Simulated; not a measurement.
# Zn: what a guessed cell relaxes into, part 3 of 4

Where does this trial cell of Zn go when cell and atoms are let free?

DFT PBE, scalar-relativistic, plane waves, PAW. The steps go on from the part before.

### 8 A loose first relaxation (after the kick)

The input, input.yaml:

```yaml
crystal:
  lattice:
    - [8.962999877, 0.4268908098, 0.0]
    - [0.2044608507, 5.015001795, 0.0]
    - [0.0, 0.0, 23.8]
  atoms:
    - { symbol: Zn, position: [0.3764640878, 0.5062605124, 0.2910110875] }
    - { symbol: Zn, position: [0.8697821664, 0.9898723126, 0.289348771] }
    - { symbol: Zn, position: [0.128730552, 0.2586897592, 0.2997610314] }
    - { symbol: Zn, position: [0.6231673185, 0.2436792528, 0.2955355066] }
    - { symbol: Zn, position: [0.3762467947, 0.0062146616, 0.2900773077] }
    - { symbol: Zn, position: [0.8751337633, 0.490661995, 0.2935300964] }
    - { symbol: Zn, position: [0.1263399836, 0.7623451082, 0.2975381576] }
    - { symbol: Zn, position: [0.6241353338, 0.7422763981, 0.2961392186] }
  periodic: [true, true, false]
basis:
  ecutwfc: 420
kpoints:
  mp_grid: { grid: [2, 4, 1] }
hamiltonian:
  xc: pbe
scf:
  occupations: { method: gaussian, width: 0.1 }
  lower_state_search: "off"
output:
  forces: true
  stress: true
  eigenvalues: true
relax:
  adjacent_minimum: "off"
  f_tol: 0.04
  max_steps: 70
  cell: { stress_2d_tol: 0.16 }
```

Run with:

```bash
$ dft run input.yaml --threads 1 --pin off --max-ram 2560MiB --backend cpu --events-out ev --progress --plain --runs-dir out
```

Log:

```text
Warning: RAYON_NUM_THREADS=1 ignored (pool sized by the plan → 1); use --threads N
[... 8 set-up lines as earlier in the session ...]
Crystal: 8 atoms, lattice volume = 1067.720 Å³
Basis set: ecut = 420 eV, 20877 PW (Γ), exchange–correlation on 120×72×320 points (8 copies of the dense FFT grid, shifted against one another)
Bands: 58, of which v1, the nominal top of the filled ones, is band 48 counted from 1 (47 counted from 0)
Symmetry: 1 space group operations
Space group: P1 (ITA 1), of the structure as read, at distance tolerance 1.0e-4 Å
k-points: 6 of 8 (time reversal used)
[... 6 set-up lines as earlier in the session ...]
SCF iter   1: F=—  HF=-26549.655466 eV  |F-HF|=—  |Δ(HF+E_count)|=         —  Δρ=1.37e-3  dr2=1.04e-1  ethr=1.77e-3  ⟨swp⟩=22.2  Hψ=2849  notcnv=0  defer=6
preconditioner: auto → LDOS  [insulator: Δε(μ)=0.153 eV  Ē_g=9.388 eV  σ=0.100 eV  W_gap=0.72  n_scr=116 (ndim 8)  ℏωp=11.1 eV  f_vac=0.804  D(μ)=4.46/eV (n_scr^D=12)  ε∞_Penn≈2.4  β→1.0]
SCF iter   2: F=—  HF=-26549.633958 eV  |F-HF|=—  |Δ(HF+E_count)|=   2.15e-2  Δρ=6.92e-4  dr2=6.67e-3  ethr=1.08e-4  ⟨swp⟩=3.5  Hψ=804  notcnv=0  defer=28
SCF iter   3: F=—  HF=-26549.638988 eV  |F-HF|=—  |Δ(HF+E_count)|=   5.03e-3  Δρ=1.17e-3  dr2=8.17e-3  ethr=6.95e-6  ⟨swp⟩=3.0  Hψ=912  notcnv=0  defer=27
SCF iter   4: F=—  HF=-26549.635896 eV  |F-HF|=—  |Δ(HF+E_count)|=   3.09e-3  Δρ=5.47e-4  dr2=2.22e-3  ethr=6.95e-6  ⟨swp⟩=2.0  Hψ=608  notcnv=0  defer=27
SCF iter   5: F=—  HF=-26549.634960 eV  |F-HF|=—  |Δ(HF+E_count)|=   9.36e-4  Δρ=9.93e-5  dr2=1.01e-4  ethr=2.32e-6  ⟨swp⟩=2.7  Hψ=749  notcnv=0  defer=27
SCF iter   6: F=—  HF=-26549.634917 eV  |F-HF|=—  |Δ(HF+E_count)|=   4.28e-5  Δρ=3.81e-5  dr2=1.21e-5  ethr=1.06e-7  ⟨swp⟩=3.0  Hψ=794  notcnv=0  defer=27
SCF iter   7: F=—  HF=-26549.634895 eV  |F-HF|=—  |Δ(HF+E_count)|=   2.21e-5  Δρ=2.16e-5  dr2=3.17e-6  ethr=1.26e-8  ⟨swp⟩=3.0  Hψ=892  notcnv=0  defer=27
SCF iter   8: F=-26549.634894 eV  HF=-26549.634894 eV  |F-HF|=3.00e-7  |Δ(HF+E_count)|=   1.02e-6  Δρ=2.45e-6  dr2=4.76e-8  ethr=1.04e-10  ⟨swp⟩=37.3  Hψ=3411  notcnv=0
SCF 1 converged in 8 iterations: F = -26549.634894 eV  dr2 = 4.76e-8
relax step   1: F+E_penalty+E_count = -26549.63489398 eV  Δ(F+E_penalty+E_count) = +0.000e0 eV  max|allowed force component| = 2.087e-1 eV/Å  Δτ_max = 0.0000 Å  P = +0.271 N/m  Ω = 1067.720 Å³  fix = [c, alpha, beta]  reactions: c +0.000 N/m; alpha +0.000, beta +0.000 N/m/rad  (8 SCF iters, dr2 threshold 1.00e-7 eV, accepted)
Crystal: 8 atoms, lattice volume = 1068.148 Å³
Basis set: ecut = 420 eV, 20917 PW (Γ), exchange–correlation on 120×72×320 points (8 copies of the dense FFT grid, shifted against one another)
[... 2 set-up lines as earlier in the session ...]
iter 1 solved again at ethr=7.46e-6 eV; its pass at ethr=3.10e-3 eV (dr2=7.16e-3 eV) is discarded
SCF iter   1: F=—  HF=-26549.745057 eV  |F-HF|=—  |Δ(HF+E_count)|=         —  Δρ=8.18e-4  dr2=7.37e-3  ethr=7.46e-6  ⟨swp⟩=3.7  Hψ=2182  notcnv=0
preconditioner: auto → LDOS  [insulator: Δε(μ)=0.140 eV  Ē_g=9.550 eV  σ=0.100 eV  W_gap=0.57  n_scr=116 (ndim 8)  ℏωp=11.1 eV  f_vac=0.804  D(μ)=5.22/eV (n_scr^D=16)  ε∞_Penn≈2.4  β→1.0]
SCF iter   2: F=—  HF=-26549.743644 eV  |F-HF|=—  |Δ(HF+E_count)|=   1.41e-3  Δρ=3.71e-4  dr2=1.24e-3  ethr=7.46e-6  ⟨swp⟩=2.0  Hψ=672  notcnv=0
SCF iter   3: F=—  HF=-26549.743599 eV  |F-HF|=—  |Δ(HF+E_count)|=   4.54e-5  Δρ=2.72e-4  dr2=4.50e-4  ethr=1.29e-6  ⟨swp⟩=3.0  Hψ=880  notcnv=0  defer=1
SCF iter   4: F=—  HF=-26549.743415 eV  |F-HF|=—  |Δ(HF+E_count)|=   1.84e-4  Δρ=6.55e-5  dr2=5.75e-5  ethr=4.69e-7  ⟨swp⟩=2.7  Hψ=784  notcnv=0  defer=1
SCF iter   5: F=—  HF=-26549.743418 eV  |F-HF|=—  |Δ(HF+E_count)|=   2.67e-6  Δρ=2.45e-5  dr2=1.15e-5  ethr=5.99e-8  ⟨swp⟩=2.7  Hψ=762  notcnv=0  defer=1
SCF iter   6: F=—  HF=-26549.743421 eV  |F-HF|=—  |Δ(HF+E_count)|=   3.21e-6  Δρ=8.69e-6  dr2=9.57e-7  ethr=1.20e-8  ⟨swp⟩=2.8  Hψ=681  notcnv=0  defer=1
iter 7 did not close the SCF: its close was put off until two iterations running show no level that it waits for move by more than its bar (scf_convergence_deferred on its scf_iter line)
SCF iter   7: F=-26549.743421 eV  HF=-26549.743421 eV  |F-HF|=1.82e-7  |Δ(HF+E_count)|=   7.67e-8  Δρ=5.23e-6  dr2=2.36e-7  ethr=8.33e-10  ⟨swp⟩=21.0  Hψ=2435  notcnv=0
iter 8 did not close the SCF: its close was put off until two iterations running show no level that it waits for move by more than its bar (scf_convergence_deferred on its scf_iter line)
SCF iter   8: F=-26549.743421 eV  HF=-26549.743421 eV  |F-HF|=9.23e-8  |Δ(HF+E_count)|=   4.49e-8  Δρ=1.12e-6  dr2=3.08e-8  ethr=2.45e-10  ⟨swp⟩=2.8  Hψ=1324  notcnv=0
SCF iter   9: F=-26549.743421 eV  HF=-26549.743421 eV  |F-HF|=7.98e-9  |Δ(HF+E_count)|=   9.37e-8  Δρ=4.18e-7  dr2=3.26e-9  ethr=3.20e-11  ⟨swp⟩=4.7  Hψ=1150  notcnv=0
SCF 2 converged in 9 iterations: F = -26549.743421 eV  dr2 = 3.26e-9
relax step   2: F+E_penalty+E_count = -26549.74342118 eV  Δ(F+E_penalty+E_count) = -1.085e-1 eV  max|allowed force component| = 1.303e-1 eV/Å  Δτ_max = 0.0511 Å  P = +0.140 N/m  Ω = 1068.148 Å³  energy of the carried Pulay correction = -3.167e-5 eV  fix = [c, alpha, beta]  reactions: c +0.000 N/m; alpha -0.000, beta -0.000 N/m/rad  (9 SCF iters, dr2 threshold 8.00e-7 eV, accepted)
Crystal: 8 atoms, lattice volume = 1069.138 Å³
Basis set: ecut = 420 eV, 20923 PW (Γ), exchange–correlation on 120×72×320 points (8 copies of the dense FFT grid, shifted against one another)
iter 1 solved again at ethr=1.03e-4 eV; its pass at ethr=3.10e-3 eV (dr2=9.88e-2 eV) is discarded
SCF iter   1: F=—  HF=-26549.843335 eV  |F-HF|=—  |Δ(HF+E_count)|=         —  Δρ=1.97e-3  dr2=9.81e-2  ethr=1.03e-4  ⟨swp⟩=2.7  Hψ=2305  notcnv=0
preconditioner: auto → LDOS  [metal: Δε(μ)=0.059 eV  Ē_g=9.548 eV  σ=0.100 eV  W_gap=0.30  n_scr=114 (ndim 8)  ℏωp=11.1 eV  f_vac=0.805  D(μ)=7.46/eV (n_scr^D=22)  β→1.0]
SCF iter   2: F=—  HF=-26549.815491 eV  |F-HF|=—  |Δ(HF+E_count)|=   2.78e-2  Δρ=1.11e-3  dr2=9.46e-3  ethr=1.02e-4  ⟨swp⟩=2.5  Hψ=652  notcnv=0
SCF iter   3: F=—  HF=-26549.821280 eV  |F-HF|=—  |Δ(HF+E_count)|=   5.79e-3  Δρ=1.12e-3  dr2=1.06e-2  ethr=9.85e-6  ⟨swp⟩=3.0  Hψ=970  notcnv=0  defer=15
SCF iter   4: F=—  HF=-26549.817479 eV  |F-HF|=—  |Δ(HF+E_count)|=   3.80e-3  Δρ=4.48e-4  dr2=1.60e-3  ethr=9.85e-6  ⟨swp⟩=3.2  Hψ=875  notcnv=0  defer=15
SCF iter   5: F=—  HF=-26549.816909 eV  |F-HF|=—  |Δ(HF+E_count)|=   5.71e-4  Δρ=5.37e-5  dr2=9.53e-5  ethr=1.67e-6  ⟨swp⟩=3.7  Hψ=868  notcnv=0  defer=15
SCF iter   6: F=—  HF=-26549.816936 eV  |F-HF|=—  |Δ(HF+E_count)|=   2.75e-5  Δρ=2.18e-5  dr2=7.08e-6  ethr=9.92e-8  ⟨swp⟩=2.5  Hψ=624  notcnv=0  defer=15
SCF iter   7: F=—  HF=-26549.816945 eV  |F-HF|=—  |Δ(HF+E_count)|=   8.78e-6  Δρ=3.03e-5  dr2=5.91e-6  ethr=7.37e-9  ⟨swp⟩=3.2  Hψ=892  notcnv=0  defer=15
SCF iter   8: F=-26549.816943 eV  HF=-26549.816943 eV  |F-HF|=3.42e-7  |Δ(HF+E_count)|=   1.91e-6  Δρ=7.37e-6  dr2=4.51e-7  ethr=8.33e-10  ⟨swp⟩=33.8  Hψ=2997  notcnv=0
the search or the solves at the SCF's close seem to have found levels that the self-consistency loop had missed (the run counts 2). By its estimate they hold under 1e-12 electrons; where the run keeps them, the occupations were computed again with them
SCF 3 converged in 8 iterations: F = -26549.816943 eV  dr2 = 4.51e-7
relax step   3: F+E_penalty+E_count = -26549.81694266 eV  Δ(F+E_penalty+E_count) = -7.352e-2 eV  max|allowed force component| = 2.104e-2 eV/Å  Δτ_max = 0.0967 Å  P = -0.514 N/m  Ω = 1069.138 Å³  energy of the carried Pulay correction = -1.048e-4 eV  fix = [c, alpha, beta]  reactions: c +0.000 N/m; alpha +0.000, beta -0.000 N/m/rad  (8 SCF iters, dr2 threshold 8.00e-7 eV, accepted)
[... 13 lines left out ...]
relax step   4: F+E_penalty+E_count = -26549.56277012 eV  Δ(F+E_penalty+E_count) = +2.542e-1 eV  max|allowed force component| = 4.017e-2 eV/Å  Δτ_max = 0.0382 Å  P = -0.058 N/m  Ω = 1068.081 Å³  energy of the carried Pulay correction = -2.672e-5 eV  fix = [c, alpha, beta]  (8 SCF iters, dr2 threshold 8.00e-7 eV, rejected (line search))
[... 18 lines left out ...]
relax step   5: F+E_penalty+E_count = -26549.83843277 eV  Δ(F+E_penalty+E_count) = -2.149e-2 eV  max|allowed force component| = 5.960e-3 eV/Å  Δτ_max = 0.0187 Å  P = -0.053 N/m  Ω = 1056.374 Å³  energy of the carried Pulay correction = +8.436e-4 eV  fix = [c, alpha, beta]  reactions: c -0.000 N/m; alpha +0.000, beta -0.000 N/m/rad  (12 SCF iters, accepted)
[... 11 lines left out ...]
relax step   6: F+E_penalty+E_count = -26549.84085840 eV  Δ(F+E_penalty+E_count) = -2.426e-3 eV  max|allowed force component| = 5.195e-3 eV/Å  Δτ_max = 0.0096 Å  P = -0.049 N/m  Ω = 1054.916 Å³  energy of the carried Pulay correction = +9.526e-4 eV  fix = [c, alpha, beta]  reactions: c +0.000 N/m; alpha +0.000, beta -0.000 N/m/rad  (6 SCF iters, dr2 threshold 1.06e-7 eV, accepted)
Crystal: 8 atoms, lattice volume = 1050.843 Å³
Basis set: ecut = 420 eV, 20579 PW (Γ), exchange–correlation on 120×72×320 points (8 copies of the dense FFT grid, shifted against one another)
iter 1 solved again at ethr=1.39e-6 eV; its pass at ethr=3.10e-3 eV (dr2=1.33e-3 eV) is discarded
SCF iter   1: F=—  HF=-26549.841760 eV  |F-HF|=—  |Δ(HF+E_count)|=         —  Δρ=4.48e-4  dr2=1.22e-3  ethr=1.39e-6  ⟨swp⟩=3.8  Hψ=2215  notcnv=0
preconditioner: auto → LDOS  [insulator: Δε(μ)=0.155 eV  Ē_g=9.723 eV  σ=0.100 eV  W_gap=0.67  n_scr=114 (ndim 8)  ℏωp=11.2 eV  f_vac=0.801  D(μ)=6.48/eV (n_scr^D=18)  ε∞_Penn≈2.3  β→1.0]
SCF iter   2: F=—  HF=-26549.841820 eV  |F-HF|=—  |Δ(HF+E_count)|=   6.06e-5  Δρ=3.57e-4  dr2=8.46e-4  ethr=1.27e-6  ⟨swp⟩=3.5  Hψ=941  notcnv=0
SCF iter   3: F=—  HF=-26549.841572 eV  |F-HF|=—  |Δ(HF+E_count)|=   2.49e-4  Δρ=1.66e-4  dr2=1.75e-4  ethr=8.82e-7  ⟨swp⟩=3.7  Hψ=936  notcnv=0
SCF iter   4: F=—  HF=-26549.841502 eV  |F-HF|=—  |Δ(HF+E_count)|=   7.02e-5  Δρ=2.65e-5  dr2=8.21e-6  ethr=1.82e-7  ⟨swp⟩=3.3  Hψ=851  notcnv=0
SCF iter   5: F=—  HF=-26549.841520 eV  |F-HF|=—  |Δ(HF+E_count)|=   1.82e-5  Δρ=6.30e-6  dr2=8.45e-7  ethr=8.55e-9  ⟨swp⟩=2.8  Hψ=688  notcnv=0
SCF iter   6: F=—  HF=-26549.841522 eV  |F-HF|=—  |Δ(HF+E_count)|=   1.79e-6  Δρ=3.63e-6  dr2=1.10e-7  ethr=8.80e-10  ⟨swp⟩=3.5  Hψ=848  notcnv=0
SCF iter   7: F=—  HF=-26549.841521 eV  |F-HF|=—  |Δ(HF+E_count)|=   1.31e-8  Δρ=2.24e-6  dr2=4.05e-8  ethr=1.15e-10  ⟨swp⟩=3.5  Hψ=903  notcnv=0
SCF iter   8: F=—  HF=-26549.841522 eV  |F-HF|=—  |Δ(HF+E_count)|=   2.06e-8  Δρ=6.37e-7  dr2=5.77e-9  ethr=4.22e-11  ⟨swp⟩=2.5  Hψ=749  notcnv=0
iter 9 did not close the SCF: its close was put off until two iterations running show no level that it waits for move by more than its bar (scf_convergence_deferred on its scf_iter line)
SCF iter   9: F=-26549.841522 eV  HF=-26549.841522 eV  |F-HF|=1.60e-9  |Δ(HF+E_count)|=   1.34e-8  Δρ=1.46e-7  dr2=3.93e-10  ethr=1.00e-12  ⟨swp⟩=19.3  Hψ=2522  notcnv=0
iter 10 did not close the SCF: its close was put off until two iterations running show no level that it waits for move by more than its bar (scf_convergence_deferred on its scf_iter line)
SCF iter  10: F=-26549.841522 eV  HF=-26549.841522 eV  |F-HF|=9.09e-11  |Δ(HF+E_count)|=   1.70e-9  Δρ=6.22e-8  dr2=6.13e-11  ethr=1.00e-12  ⟨swp⟩=4.3  Hψ=1872  notcnv=0
SCF iter  11: F=-26549.841522 eV  HF=-26549.841522 eV  |F-HF|=2.18e-11  |Δ(HF+E_count)|=  1.82e-10  Δρ=3.83e-8  dr2=1.19e-11  ethr=1.00e-12  ⟨swp⟩=4.3  Hψ=1509  notcnv=0
SCF 7 converged in 11 iterations: F = -26549.841522 eV  dr2 = 1.19e-11
relax step   7: F+E_penalty+E_count = -26549.84152153 eV  Δ(F+E_penalty+E_count) = -6.631e-4 eV  max|allowed force component| = 1.278e-2 eV/Å  Δτ_max = 0.0206 Å  P = +0.081 N/m  Ω = 1050.843 Å³  energy of the carried Pulay correction = +1.258e-3 eV  fix = [c, alpha, beta]  reactions: c +0.000 N/m; alpha -0.000, beta +0.000 N/m/rad  (11 SCF iters, accepted)
Crystal: 8 atoms, lattice volume = 1053.240 Å³
Basis set: ecut = 420 eV, 20623 PW (Γ), exchange–correlation on 120×72×320 points (8 copies of the dense FFT grid, shifted against one another)
iter 1 solved again at ethr=3.96e-7 eV; its pass at ethr=3.10e-3 eV (dr2=3.80e-4 eV) is discarded
SCF iter   1: F=—  HF=-26549.842337 eV  |F-HF|=—  |Δ(HF+E_count)|=         —  Δρ=1.92e-4  dr2=4.08e-4  ethr=3.96e-7  ⟨swp⟩=4.0  Hψ=2085  notcnv=0
preconditioner: auto → LDOS  [insulator: Δε(μ)=0.169 eV  Ē_g=9.726 eV  σ=0.100 eV  W_gap=0.70  n_scr=114 (ndim 8)  ℏωp=11.2 eV  f_vac=0.801  D(μ)=6.58/eV (n_scr^D=18)  ε∞_Penn≈2.3  β→1.0]
SCF iter   2: F=—  HF=-26549.842340 eV  |F-HF|=—  |Δ(HF+E_count)|=   3.01e-6  Δρ=1.81e-4  dr2=2.64e-4  ethr=3.96e-7  ⟨swp⟩=3.0  Hψ=904  notcnv=0
SCF iter   3: F=—  HF=-26549.842278 eV  |F-HF|=—  |Δ(HF+E_count)|=   6.15e-5  Δρ=8.96e-5  dr2=6.25e-5  ethr=2.75e-7  ⟨swp⟩=3.2  Hψ=907  notcnv=0
SCF iter   4: F=—  HF=-26549.842272 eV  |F-HF|=—  |Δ(HF+E_count)|=   6.35e-6  Δρ=1.33e-5  dr2=8.88e-6  ethr=6.51e-8  ⟨swp⟩=3.8  Hψ=930  notcnv=0
Step cancelled. What follows is not a result of the run: it is the report of the last solve that finished, which converged after 11 SCF iterations.
Free energy (F): -26549.841522 eV
Harris-Foulkes:  -26549.841522 eV  (|F-HF|=2.18e-11)
Internal energy: -26549.808922 eV  (E = F + TS)
E sigma→0 (E₀):  -26549.825222 eV
Entropy (-TS):   -0.032600 eV (-4.075 meV/atom)
Fermi energy:    -4.317796 eV
--- Per-component energies (eV) ---
  E_band       = -1058.778666
  E_kinetic    = 1044.862190
  E_local      = -114779.882102  (includes V_loc(G=0)·N_el)
  E_nonlocal   = 4876.256407
  E_hartree    = 55668.249773
  E_xc         = -1098.580496
  E_vxc        = -415.993085  (∫ρ·V_xc dr)
  E_paw        = -14590.396790  (= ΣΔE_a)
  E_vpaw       = -3120.519800  (= ΣTr[D̂ρ^β])
  E_aug_tail   = -0.002071  (compensation charges beyond the density's cutoff)
  E_ewald      = 42329.684168
  E_smearing   = -0.032600  (= −TS)
  E_closure    = 0.000000  (closes the sum)
  Σ components = -26549.841522   (vs F -26549.841522, Δ=0.00e0)
--- Forces (eV/Å), atoms counted from 1 ---
  atom   1  Zn    -0.00592171     0.00605352     0.00088841
  atom   2  Zn     0.01126420     0.00024622     0.00114068
  atom   3  Zn    -0.00696539     0.00085132    -0.00118774
  atom   4  Zn     0.00534173    -0.00056851     0.00102656
  atom   5  Zn    -0.01099969     0.00015912    -0.00146264
  atom   6  Zn     0.01277506     0.00095006    -0.00160595
  atom   7  Zn    -0.00707355    -0.00063799     0.00207755
  atom   8  Zn     0.00157935    -0.00705374    -0.00087703
  max |Σ_I F_I| component: 1.51e-7 eV/Å
--- 2D stress c σ (N/m, compression-positive) ---
        0.024399       0.107869       0.000000
        0.107869       0.080852       0.000000
        0.000000       0.000000       0.000000
  P = ½ c Tr σ = 0.0526 N/m
--- Band table (eV; the first three rows and the last of 6) ---
  k-point 0: bands = ["-13.3767", "-12.6835", "-12.6801", "-12.6799", "-12.4645", "-12.4645", "-12.0994", "-12.0989", "-12.0620", "-12.0618", "-12.0577", "-11.9000", "-11.8998", "-11.8160", "-11.7834", "-11.7381", "-11.7379", "-11.7181", "-11.7174", "-11.6585", "-11.6581", "-11.5132", "-11.5123", "-11.3515", "-11.3350", "-11.3325", "-11.3299", "-11.3294", "-11.3039", "-11.3025", "-11.2949", "-11.2693", "-11.2692", "-11.2138", "-11.2137", "-11.1910", "-11.1744", "-11.1221", "-10.8178", "-10.8138", "-10.8114", "-10.0190", "-10.0182", "-5.9388", "-5.9381", "-5.4180", "-5.0780", "-5.0392", "-5.0170", "-3.1010", "-3.1002", "-2.6285", "-2.5491", "-2.5105", "-0.8913", "-0.1713", "0.5586", "0.8815"]
  k-point 1: bands = ["-13.0729", "-12.5872", "-12.5822", "-12.5091", "-12.2361", "-12.2343", "-12.1110", "-12.0082", "-11.9959", "-11.9944", "-11.9676", "-11.9539", "-11.9519", "-11.9000", "-11.8701", "-11.8131", "-11.8069", "-11.7122", "-11.7099", "-11.6985", "-11.6892", "-11.6828", "-11.4455", "-11.3933", "-11.3689", "-11.3643", "-11.3432", "-11.3420", "-11.3338", "-11.3108", "-11.3022", "-11.3002", "-11.2995", "-11.2818", "-11.2755", "-11.2114", "-11.1930", "-11.0393", "-10.9903", "-10.9560", "-10.9542", "-9.6295", "-9.6189", "-8.6555", "-6.8011", "-6.7647", "-4.9554", "-4.4082", "-2.7323", "-2.6923", "-2.4688", "-2.2663", "-1.6805", "-0.5410", "-0.5029", "-0.1553", "-0.0787", "0.2013"]
  k-point 2: bands = ["-12.4204", "-12.4196", "-12.3214", "-12.3205", "-12.3121", "-12.3117", "-12.0923", "-12.0917", "-12.0008", "-12.0006", "-11.8750", "-11.8747", "-11.8401", "-11.8397", "-11.8382", "-11.8381", "-11.7371", "-11.7368", "-11.7355", "-11.7352", "-11.6087", "-11.6086", "-11.5652", "-11.5651", "-11.5081", "-11.5080", "-11.4219", "-11.4215", "-11.3414", "-11.3413", "-11.3396", "-11.3393", "-11.3198", "-11.3198", "-11.2562", "-11.2562", "-11.1741", "-11.1739", "-11.1721", "-11.1718", "-10.3629", "-10.3622", "-8.5640", "-8.5639", "-8.5400", "-8.5391", "-3.6671", "-3.6664", "-2.8111", "-2.8100", "-1.5620", "-1.5612", "-1.5247", "-1.5236", "-1.4811", "-1.4799", "0.5367", "0.5368"]
  k-point 5: bands = ["-12.4788", "-12.4786", "-12.4696", "-12.4695", "-12.1073", "-12.1070", "-12.1048", "-12.1043", "-11.9076", "-11.9076", "-11.9033", "-11.9030", "-11.7831", "-11.7831", "-11.7483", "-11.7480", "-11.7193", "-11.7188", "-11.6861", "-11.6860", "-11.6628", "-11.6623", "-11.6496", "-11.6494", "-11.5165", "-11.5161", "-11.5137", "-11.5136", "-11.3338", "-11.3334", "-11.3179", "-11.3178", "-11.2542", "-11.2542", "-11.2515", "-11.2515", "-11.2007", "-11.2007", "-11.1973", "-11.1973", "-10.0346", "-10.0343", "-10.0241", "-10.0236", "-5.9136", "-5.9135", "-5.8750", "-5.8748", "-3.1263", "-3.1263", "-3.1138", "-3.1133", "0.9181", "0.9194", "0.9394", "0.9396", "1.0175", "1.0176"]
  the weakly bound empty levels are not read free of the cell's end (walk_step)
End of that report.
Error: SIGTERM received: cancelled by the caller after 4 completed SCF iterations
```

Run time: 5.6 min. Hardware: 1 thread of Intel Xeon at 2.70GHz, shared host.

The run hit its time limit, so its numbers aren't used.

### 9 Coarse relaxation, continued (after the kick)

The last step of the unfinished run is taken as the new start.

The input, input.yaml:

```yaml
crystal:
  lattice:
    - [8.723862113, 0.0197604426, 0.0]
    - [-0.0309890504, 5.0611110133, 0.0]
    - [0.0, 0.0, 23.8]
  atoms:
    - { symbol: Zn, position: [0.3751088839, 0.4998084395, 0.2925424751] }
    - { symbol: Zn, position: [0.874852478, 3.69294e-05, 0.2925381912] }
    - { symbol: Zn, position: [0.1250834041, 0.2499162321, 0.2956730828] }
    - { symbol: Zn, position: [0.6249114635, 0.2501528365, 0.2925334553] }
    - { symbol: Zn, position: [0.3751713566, 0.9998830646, 0.2957298535] }
    - { symbol: Zn, position: [0.8748192279, 0.5000173031, 0.2957135994] }
    - { symbol: Zn, position: [0.125097715, 0.7499480683, 0.292503279] }
    - { symbol: Zn, position: [0.624955471, 0.7502371264, 0.2957072405] }
  periodic: [true, true, false]
basis:
  ecutwfc: 420
kpoints:
  mp_grid: { grid: [2, 4, 1] }
hamiltonian:
  xc: pbe
scf:
  occupations: { method: gaussian, width: 0.1 }
  lower_state_search: "off"
output:
  forces: true
  stress: true
  eigenvalues: true
relax:
  adjacent_minimum: "off"
  f_tol: 0.04
  max_steps: 70
  cell: { stress_2d_tol: 0.16 }
```

Run with:

```bash
$ dft run input.yaml --threads 1 --pin off --max-ram 2560MiB --backend cpu --events-out ev --progress --plain --runs-dir out
```

Log, cut to the lines that bear on the results:

```text
[...]
relax step   3: F+E_penalty+E_count = -26549.84113647 eV  Δ(F+E_penalty+E_count) = -7.219e-5 eV  max|allowed force component| = 6.832e-3 eV/Å  Δτ_max = 0.0000 Å  P = +0.039 N/m  Ω = 1051.761 Å³  fix = [c, alpha, beta]  reactions: c -0.000 N/m; alpha -0.000, beta +0.000 N/m/rad  stress off [...]
SCF converged after 8 iterations
[...]
    - { symbol: Zn, position: [0.6249512934188934, 0.25009055437959554, 0.2925567695571893] }
    - { symbol: Zn, position: [0.37509343972770104, 0.9999314803406726, 0.2957010941407741] }
    - { symbol: Zn, position: [0.8749024946985445, 0.5000048776070126, 0.2956856402720039] }
    - { symbol: Zn, position: [0.12505270203714886, 0.7499737026498351, 0.29253705996884266] }
    - { symbol: Zn, position: [0.624976323075071, 0.7501326787447438, 0.29568309651561836] }
```

Wall time 2.6 min (1 thread of Intel Xeon at 2.70GHz, shared host); peak memory 1 GiB.

[end of part 3 of 4]
